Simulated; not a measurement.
# NaBI: what a guessed cell relaxes into

The task: take a trial cell of NaBI to zero force and stress.

Program: an electronic-structure code. Level of theory: DFT PBE, scalar-relativistic, plane waves, PAW. These are calculated values, not measurements.

**1. The structure to begin with**

It takes space group Cmmm (No. 65, orthorhombic). Conventional cell: a = 4.495 Å, b = 4.637 Å, c = 8.683 Å, α = 90.00°, β = 90.00°, γ = 90.00°. Around Na (site symmetry mmm) lie 4 B at 2.25 to 2.32 Å. B (site symmetry mmm) has 4 Na at 2.25 to 2.32 Å as nearest neighbours. I (site symmetry mmm) has 4 I at 3.23 Å as nearest neighbours.

Coordinates:

```cif
data_structure
_symmetry_space_group_name_H-M 'Cmmm'
_symmetry_Int_Tables_number 65
_cell_length_a 4.4946
_cell_length_b 4.6369
_cell_length_c 8.6834
_cell_angle_alpha 90.000
_cell_angle_beta 90.000
_cell_angle_gamma 90.000
_cell_volume 180.97
loop_
_atom_site_label
_atom_site_type_symbol
_atom_site_symmetry_multiplicity
_atom_site_Wyckoff_symbol
_atom_site_fract_x
_atom_site_fract_y
_atom_site_fract_z
_atom_site_occupancy
Na1 Na 2 c 0.50000 0.00000 0.50000 1
B1 B 2 d 0.00000 0.00000 0.50000 1
I1 I 2 a 0.00000 0.00000 0.00000 1
```

A structure generator made this guess: random cell by space group and Wyckoff sites (Cmmm, No. 65). Lengths come from tabulated atomic sizes and are only a guess.

**2. A first look at the guess**

File input.yaml:

```yaml
crystal:
  lattice:
    - [2.24728155, -2.31844774, 0.0]
    - [2.24728155, 2.31844774, 0.0]
    - [0.0, 0.0, 8.68335131]
  atoms:
    - { symbol: Na, position: [0.5, 0.5, 0.5] }
    - { symbol: B, position: [0.0, 0.0, 0.5] }
    - { symbol: I, position: [0.0, 0.0, 0.0] }
basis:
  ecutwfc: 420
kpoints:
  mp_grid: { grid: [6, 6, 2] }
hamiltonian:
  xc: pbe
scf:
  occupations: { method: gaussian, width: 0.1 }
  lower_state_search: "off"
output:
  forces: true
  stress: true
  eigenvalues: true
```

The run is started by

```sh
dft run input.yaml --threads 1 --pin off --max-ram 2048MiB --backend cpu --events-out ev --progress --plain --runs-dir out
```

Standard output, shortened:

```text
[...]
SCF converged after 12 iterations
Free energy (F): -9150.170234 eV
[...]
E sigma→0 (E₀):  -9150.161801 eV
Entropy (-TS):   -0.016866 eV (-5.622 meV/atom)
Fermi energy:    3.215910 eV
[...]
--- Forces (eV/Å), atoms counted from 1 ---
  atom   1  Na    -0.00000000     0.00000000     0.00000000
  atom   2  B      0.00000000    -0.00000000     0.00000000
  atom   3  I     -0.00000000     0.00000000     0.00000000
[...]
--- Stress (GPa, compression-positive) ---
       11.869808      -0.000000       0.000000
       -0.000000       9.550829       0.000000
        0.000000       0.000000      -1.648221
  P = ⅓ Tr σ = 6.5908 GPa (65.908 kbar)
--- Band table (eV; the first three rows and the last of 26) ---
  k-point 0: bands = ["-47.8239", "-41.8117", "-41.7893", "-41.6574", "-41.6515", "-41.6174", "-19.7831", "-19.7622", "-19.7253", "-10.3257", "-3.6184", "-0.0774", "2.9810", "4.1351", "4.2638", "5.8927", "5.9725", "7.1548", "10.6507"]
[...]
```

Wall time 2.5 s (1 thread of Arm Neoverse V2, shared host); peak memory 0.34 GiB.

The probe gives pressure 6.6 GPa, largest force 0.00 eV/Å, gap on this mesh none (metal). A cheap, loose relaxation comes first.

[end of part 1 of 3]
